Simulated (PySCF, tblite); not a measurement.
**C3H6B3F3S: geometry, infrared bands and NMR shifts**

What infrared bands and NMR shifts should C3H6B3F3S (`BSBCBC(F)=C(F)F`) show?

The runs use tblite 0.8.0 and PySCF 2.14.0, with density-fitted response routines of our own; the level of theory stands in each step. All values are computed, except where a source is named. Atoms are numbered from 0 throughout.

## 1. Starting geometry

16 atoms, charge 0, multiplicity 1; geometry from: force field or distance geometry start.

Bonds of the start (Å): B0–S1 1.87, S1–B2 1.88, B2–C3 1.59, C3–B4 1.59, B4–C5 1.58, C5–F6 1.36, C5–C7 1.34, C7–F8 1.35, C7–F9 1.36, B0–H10 1.18, B0–H11 1.19, B2–H12 1.17, C3–H13 1.12, C3–H14 1.11, B4–H15 1.19.

## 2. Optimising the geometry with GFN2-xTB

The job: settings as JSON, then the geometry in Å.

```
{"job": {"kind": "relax", "xc": "GFN2-xTB", "basis": "xTB"}, "charge": 0, "multiplicity": 1}
B      2.241100     0.856400    -0.846100
S      2.758100    -0.647900     0.134300
B      1.178600    -1.586300    -0.243900
C     -0.027600    -1.624700     0.794700
B     -0.682900    -0.195700     1.007800
C     -1.486700     0.499900    -0.166800
F     -1.630300    -0.158300    -1.345900
C     -2.005000     1.726600    -0.021800
F     -1.876900     2.419300     1.134400
F     -2.695100     2.282400    -1.055500
H      2.491200     0.933000    -1.996000
H      1.622600     1.723200    -0.318100
H      1.107700    -2.242800    -1.214500
H      0.370400    -1.993200     1.773700
H     -0.806900    -2.332100     0.450100
H     -0.566100     0.349300     2.056500
```

Started as:

```
$ OMP_NUM_THREADS=1 python probes_run.py task.json out
```

One launch serves the whole session: the jobs run in the order shown.

Log:

```text
step      E/eV     max force
  0    -832.08593    1.770
  1    -832.22855    1.212
  2    -832.36988    0.935
  3    -832.39058    0.404
  4    -832.40143    0.272
  5    -832.40779    0.205
  6    -832.41361    0.159
  7    -832.41601    0.143
  8    -832.41847    0.163
  9    -832.42086    0.134
 10    -832.42352    0.152
 11    -832.42649    0.167
 12    -832.43109    0.226
 13    -832.43937    0.366
 14    -832.45208    0.509
 15    -832.47124    0.525
 16    -832.51196    0.541
 17    -832.53997    0.432
 18    -832.58500    0.458
 19    -832.61205    0.656
 20    -832.64921    0.566
 21    -832.68997    0.498
 22    -832.73010    0.403
 23    -832.75024    0.314
 24    -832.76669    0.345
 25    -832.78242    0.357
 26    -832.80605    0.425
 27    -832.83411    0.399
 28    -832.86073    0.400
 29    -832.88304    0.392
 30    -832.89941    0.475
 31    -832.92123    0.476
 32    -832.94489    0.381
 33    -832.96959    0.293
 34    -832.97801    0.262
 35    -832.99011    0.271
 36    -833.00637    0.443
 37    -833.02908    0.538
 38    -833.05023    0.527
 39    -833.06130    0.391
 40    -833.04098    0.672
 41    -833.07169    0.215
 42    -833.07555    0.172
 43    -833.08926    0.277
 44    -833.09634    0.258
 45    -833.10076    0.199
 46    -833.10393    0.174
 47    -833.10659    0.150
 48    -833.10902    0.132
 49    -833.11067    0.112
 50    -833.11205    0.088
 51    -833.11376    0.118
 52    -833.11594    0.154
 53    -833.11806    0.149
 54    -833.11965    0.115
 55    -833.12102    0.087
 56    -833.12248    0.099
 57    -833.12387    0.107
 58    -833.12501    0.089
 59    -833.12615    0.083
 60    -833.12770    0.101
 61    -833.12969    0.104
 62    -833.13160    0.100
 63    -833.13309    0.109
 64    -833.13441    0.095
 65    -833.13603    0.104
 66    -833.13822    0.120
 67    -833.14043    0.100
 68    -833.14208    0.095
 69    -833.14335    0.088
 70    -833.14461    0.095
 71    -833.14571    0.093
 72    -833.14666    0.074
 73    -833.14765    0.083
 74    -833.14902    0.114
 75    -833.15071    0.114
 76    -833.15251    0.098
 77    -833.15413    0.102
 78    -833.15597    0.093
 79    -833.15830    0.114
 80    -833.16095    0.115
 81    -833.16400    0.133
 82    -833.16759    0.128
 83    -833.17071    0.123
 84    -833.17314    0.115
 85    -833.17510    0.108
 86    -833.17669    0.107
 87    -833.17826    0.098
 88    -833.18010    0.117
 89    -833.18232    0.137
 90    -833.18370    0.093
 91    -833.18528    0.107
 92    -833.18671    0.118
 93    -833.18820    0.113
 94    -833.18973    0.094
 95    -833.19116    0.084
 96    -833.19226    0.078
 97    -833.19313    0.069
 98    -833.19392    0.072
 99    -833.19502    0.073
100    -833.19596    0.067
101    -833.19677    0.049
102    -833.19738    0.049
103    -833.19788    0.051
104    -833.19850    0.067
105    -833.19928    0.063
106    -833.20022    0.073
107    -833.20131    0.094
108    -833.20264    0.109
109    -833.20436    0.112
110    -833.20666    0.125
111    -833.20998    0.151
112    -833.21465    0.240
113    -833.21862    0.253
114    -833.22511    0.158
115    -833.23067    0.171
116    -833.23408    0.317
117    -833.23730    0.223
118    -833.24253    0.131
119    -833.24639    0.235
120    -833.25024    0.180
121    -833.25492    0.103
122    -833.25702    0.206
123    -833.25764    0.121
124    -833.25830    0.160
125    -833.25875    0.054
126    -833.25911    0.044
127    -833.25958    0.041
128    -833.25988    0.045
129    -833.26023    0.034
130    -833.26044    0.035
131    -833.26066    0.033
132    -833.26093    0.039
133    -833.26124    0.065
134    -833.26154    0.057
135    -833.26181    0.046
136    -833.26203    0.039
137    -833.26217    0.029
138    -833.26227    0.021
139    -833.26236    0.017
140    -833.26244    0.026
141    -833.26251    0.025
142    -833.26255    0.014
143    -833.26257    0.013
144    -833.26260    0.015
145    -833.26264    0.023
146    -833.26273    0.031
147    -833.26288    0.040
148    -833.26311    0.044
149    -833.26338    0.044
150    -833.26368    0.040
151    -833.26399    0.040
152    -833.26429    0.037
153    -833.26455    0.039
154    -833.26472    0.038
155    -833.26486    0.037
156    -833.26505    0.036
157    -833.26535    0.037
158    -833.26530    0.047
159    -833.26560    0.025
160    -833.26566    0.024
161    -833.26572    0.027
162    -833.26577    0.023
163    -833.26582    0.018
164    -833.26591    0.018
165    -833.26596    0.016
166    -833.26601    0.016
167    -833.26604    0.018
168    -833.26606    0.013
169    -833.26607    0.006
```

Step by step: (not every step is listed)

```
step  energy from step 0 (eV)  largest force (eV/Å)
   0                   0.0000                1.7704
   1                  -0.1426                1.2119
   2                  -0.2840                0.9348
   3                  -0.3047                0.4041
   4                  -0.3155                0.2717
   5                  -0.3219                0.2049
   6                  -0.3277                0.1590
   7                  -0.3301                0.1425
   8                  -0.3325                0.1628
  23                  -0.6643                0.3143
  38                  -0.9643                0.5275
  53                  -1.0321                0.1489
  68                  -1.0562                0.0947
  83                  -1.0848                0.1226
  98                  -1.1080                0.0717
 113                  -1.1327                0.2533
 128                  -1.1739                0.0448
 143                  -1.1766                0.0131
 158                  -1.1794                0.0468
 164                  -1.1800                0.0181
 165                  -1.1800                0.0156
 166                  -1.1801                0.0164
 167                  -1.1801                0.0177
 168                  -1.1801                0.0128
 169                  -1.1801                0.0062
```

Distances of close pairs at the start and the end, largest changes first:

```
  bond  before (Å)  after (Å)  change (Å)
 B0–S1       1.869      1.770      -0.098
 S1–B2       1.876      1.795      -0.081
 C7–F9       1.362      1.322      -0.039
 B4–C5       1.584      1.550      -0.034
 C7–F8       1.354      1.321      -0.032
C3–H13       1.119      1.088      -0.031
 C3–B4       1.586      1.562      -0.024
B0–H11       1.189      1.166      -0.022
```

The end geometry stands in the next job.

## 3. Infrared spectrum with GFN2-xTB

The job: settings as JSON, then the geometry in Å.

```
{"job": {"kind": "ir", "xc": "GFN2-xTB", "basis": "xTB"}, "charge": 0, "multiplicity": 1}
B      3.624968     0.321058    -1.063437
S      2.718119    -0.286591     0.330392
B      1.097019    -0.707408    -0.313983
C     -0.000299    -1.276478     0.672356
B     -0.940475    -0.089089     1.055863
C     -2.109264     0.272308     0.103585
F     -2.299626    -0.453728    -1.029201
C     -2.987629     1.263776     0.294007
F     -2.957454     2.074714     1.336946
F     -3.993807     1.589427    -0.499413
H      3.129225     0.367598    -2.118618
H      4.723411     0.665196    -0.876546
H      0.867589    -0.542022    -1.447743
H      0.471372    -1.711344     1.551137
H     -0.562828    -2.042006     0.136893
H     -0.787920     0.563531     2.010640
```

Log:

```text
mode    cm-1     km/mol
  1      23.9      0.44
  2      29.8      0.93
  3      43.2      1.89
  4      72.1      0.43
  5     128.1      0.45
  6     138.7      0.29
  7     183.9      2.49
  8     215.7      1.53
  9     244.7      4.44
 10     279.2      1.17
 11     324.0      1.45
 12     362.4      7.59
 13     375.9     16.80
 14     473.1      0.51
 15     525.6      9.15
 16     533.8     12.44
 17     650.0     11.88
 18     681.6     38.92
 19     714.2     38.77
 20     724.7     44.05
 21     788.1     68.84
 22     794.3    137.17
 23     824.4      3.94
 24     874.5     48.66
 25     907.8     21.85
 26     988.3     72.46
 27     998.9    447.26
 28    1032.3    173.70
 29    1079.1     49.55
 30    1115.5    326.38
 31    1126.6    136.96
 32    1167.7     59.77
 33    1203.1    265.50
 34    1241.2    170.92
 35    1447.9      0.69
 36    1678.0    473.90
 37    2652.9     22.34
 38    2659.2    136.67
 39    2685.3     65.26
 40    2709.4     89.25
 41    2984.7      4.47
 42    3019.0     21.77
```

Which atoms move in the most intense modes:

```
cm⁻¹  km/mol                                 atoms
 794   137.2           H11 39 %, H10 36 %, B0 25 %
 999   447.3    C3 22 %, C5 20 %, F9 16 %, B4 14 %
1032   173.7           H14 33 %, H12 26 %, B4 11 %
1116   326.4  H13 27 %, C3 16 %, B4 13 %, H12 11 %
1127   137.0  C5 28 %, H13 24 %, H15 14 %, F6 10 %
1203   265.5             C7 68 %, F8 15 %, F9 11 %
1241   170.9                      C5 44 %, B4 34 %
1678   473.9                      C7 58 %, C5 39 %
```

## 4. Nuclear shieldings: PBE0/pcSseg-1

The job, as its differences from that of step 3:

```diff
@@ -1,2 +1,2 @@
-{"job": {"kind": "ir", "xc": "GFN2-xTB", "basis": "xTB"}, "charge": 0, "multiplicity": 1}
+{"job": {"kind": "nmr", "xc": "PBE0", "basis": "pcSseg-1"}, "charge": 0, "multiplicity": 1}
 B      3.624968     0.321058    -1.063437
```

Level: GIAO PBE0/pcSseg-1 NMR shielding, non-relativistic, gas phase.

Log:

```text
coarse grid: 15120 points
cycle   1  E = -889.2423269127  dE =  1.312e+00  |g| = 8.255e-01  |ddm| = 3.639e+00
cycle   2  E = -889.0346098529  dE =  2.077e-01  |g| = 1.356e+00  |ddm| = 1.403e+00
cycle   3  E = -889.3775028614  dE = -3.429e-01  |g| = 1.222e-01  |ddm| = 9.318e-01
cycle   4  E = -889.3794895274  dE = -1.987e-03  |g| = 8.076e-02  |ddm| = 1.669e-01
cycle   5  E = -889.3807706880  dE = -1.281e-03  |g| = 1.569e-02  |ddm| = 6.874e-02
cycle   6  E = -889.3808107524  dE = -4.006e-05  |g| = 5.918e-03  |ddm| = 1.518e-02
cycle   7  E = -889.3808188941  dE = -8.142e-06  |g| = 1.184e-03  |ddm| = 5.800e-03
final grid: 146040 points
cycle   8  E = -889.4560410689  dE = -5.775e-05  |g| = 1.004e-02  |ddm| = 3.129e-02
cycle   9  E = -889.4560236019  dE =  1.747e-05  |g| = 1.399e-02  |ddm| = 1.872e-02
cycle  10  E = -889.4560637072  dE = -4.011e-05  |g| = 1.341e-03  |ddm| = 1.099e-02
cycle  11  E = -889.4560640279  dE = -3.207e-07  |g| = 3.904e-04  |ddm| = 1.267e-03
cycle  12  E = -889.4560640620  dE = -3.413e-08  |g| = 1.233e-04  |ddm| = 4.351e-04
cycle  13  E = -889.4560640651  dE = -3.082e-09  |g| = 4.608e-05  |ddm| = 1.243e-04
cycle  14  E = -889.4560640656  dE = -4.909e-10  |g| = 8.492e-06  |ddm| = 4.982e-05
converged SCF energy = -889.4560640656

GIAO shielding tensors (ppm)
atom      isotropic    diamagn.    paramagn.     s11        s22        s33       span
  0 B       23.450     195.251    -171.801    -34.297    -18.405    123.050    157.347
  1 S      299.526    1060.306    -760.780     21.458    115.360    761.758    740.300
  2 B       20.554     195.517    -174.963    -31.342    -12.037    105.043    136.385
  3 C      140.700     257.894    -117.194     69.300    154.943    197.858    128.557
  4 B       35.946     192.954    -157.009    -25.545      9.346    124.036    149.581
  5 C       39.436     254.692    -215.256      5.190     30.146     82.971     77.781
  6 F      373.488     474.599    -101.111    291.181    363.683    465.598    174.417
  7 C        9.348     250.144    -240.796    -60.890     36.623     52.312    113.201
  8 F      259.957     472.615    -212.658    223.641    258.636    297.593     73.952
  9 F      243.029     468.411    -225.382    186.336    260.803    281.948     95.612
 10 H       24.078      29.812      -5.734     17.899     26.170     28.165     10.267
 11 H       24.099      29.002      -4.904     19.013     26.237     27.046      8.033
 12 H       24.051      32.438      -8.387     19.617     24.503     28.033      8.415
 13 H       28.444      31.464      -3.020     25.708     28.034     31.591      5.884
 14 H       28.210      31.969      -3.759     24.517     28.862     31.251      6.733
 15 H       24.869      31.380      -6.511     20.032     25.475     29.100      9.069
```

Run time: 60 s. Hardware: 1 thread of Arm Neoverse N1, shared host; peak memory 0.91 GiB.

The references, computed at this level on geometries of the same kind, shield at (ppm): 1H TMS 31.72, 13C TMS 186.9, 19F CFCl3 170.9, 11B BF3·OEt2 100.1, 33S CS2 504. Their shielding less the atom's gives the shift. The references are single molecules in the gas phase, so shifts against H2O, NH3, PH3, H3PO4 or CFCl3 are not on the usual liquid scales and can be off by tens of ppm. Atoms listed in one row are averaged.

```
   atoms                           environment  σ (ppm)  δ (ppm)  δ scaled to CDCl3
      C7       fully substituted alkene carbon      9.3    177.6              171.4
      C5       fully substituted alkene carbon     39.4    147.5              142.0
      C3                 sp3 CH2 bonded to 2 B    140.7     46.2               43.2
     H12    hydrogen on a boron bonded to C, S    24.05     7.67                  –
H10, H11       hydrogen on a boron bonded to S    24.09     7.63                  –
     H15     hydrogen on a boron bonded to 2 C    24.87     6.85                  –
H13, H14  hydrogen on an sp3 CH2 bonded to 2 B    28.33     3.39               3.30
      B2               boron bonded to C, S, H     20.6     79.5                  –
      B0                boron bonded to S, 2 H     23.4     76.6                  –
      B4                boron bonded to 2 C, H     35.9     64.1                  –
      S1                  sulfur bonded to 2 B      300      204                  –
      F9                      vinylic fluorine    243.0    -72.1                  –
      F8                      vinylic fluorine    260.0    -89.0                  –
      F6                      vinylic fluorine    373.5   -202.5                  –
```

The scaled column applies a straight-line fit of computed shieldings to shifts measured in CDCl3, with any fitted terms for Cl, Br or S neighbours, and one for carbons that bear F (root-mean-square error 0.16 ppm for H, 1.9 ppm for C).

Charges from the same density, by scheme (e):

```
atoms  Mulliken    IAO  Hirshfeld  ESP fit
   B0      0.06  -0.13       0.10     0.32
   S1     -0.24   0.12      -0.02    -0.28
   B2      0.20   0.04       0.14     0.37
   C3     -0.64  -0.54      -0.21    -0.55
   B4      0.30   0.13       0.13     0.32
   C5     -0.06   0.06      -0.03    -0.14
   F6     -0.29  -0.27      -0.08    -0.15
   C7      0.61   0.58       0.19     0.43
   F8     -0.22  -0.22      -0.04    -0.15
   F9     -0.22  -0.21      -0.05    -0.12
```

Mayer bond orders: B0–S1 1.21, S1–B2 1.16, B2–C3 1.01, C3–B4 1.00, B4–C5 1.01, C5–F6 0.88, C5–C7 1.65, C7–F8 1.03, C7–F9 1.05.

## 5. Outcome

```
                                                              quantity                       value
                             strongest single infrared mode (GFN2-xTB)       1678 cm⁻¹, 474 km/mol
                                          zero-point energy (GFN2-xTB)               58.2 kcal/mol
                                13C shifts against TMS (PBE0/pcSseg-1)      177.6, 147.5, 46.2 ppm
1H shifts against TMS (PBE0/pcSseg-1, means over atoms taken as alike)  7.67, 7.63, 6.85, 3.39 ppm
                           11B shifts against BF3·OEt2 (PBE0/pcSseg-1)        79.5, 76.6, 64.1 ppm
                                33S shifts against CS2 (PBE0/pcSseg-1)                     204 ppm
                              19F shifts against CFCl3 (PBE0/pcSseg-1)    -72.1, -89.0, -202.5 ppm
```

**Reading.** Relaxing lowered the energy by 1.180 eV in 169 steps; the close pair that moved most is B0–S1, from 1.869 to 1.770 Å. All 42 modes are real, so the xTB geometry is a minimum. The strongest single mode, at 1678 cm⁻¹, moves mainly C7 and C5. GFN2-xTB is a fitted tight-binding method: band positions and strengths are rough. Its intensities can rank the bands wrongly. At PBE0/pcSseg-1: The largest span, 740 ppm, is at S1, where the paramagnetic term is -761 ppm.
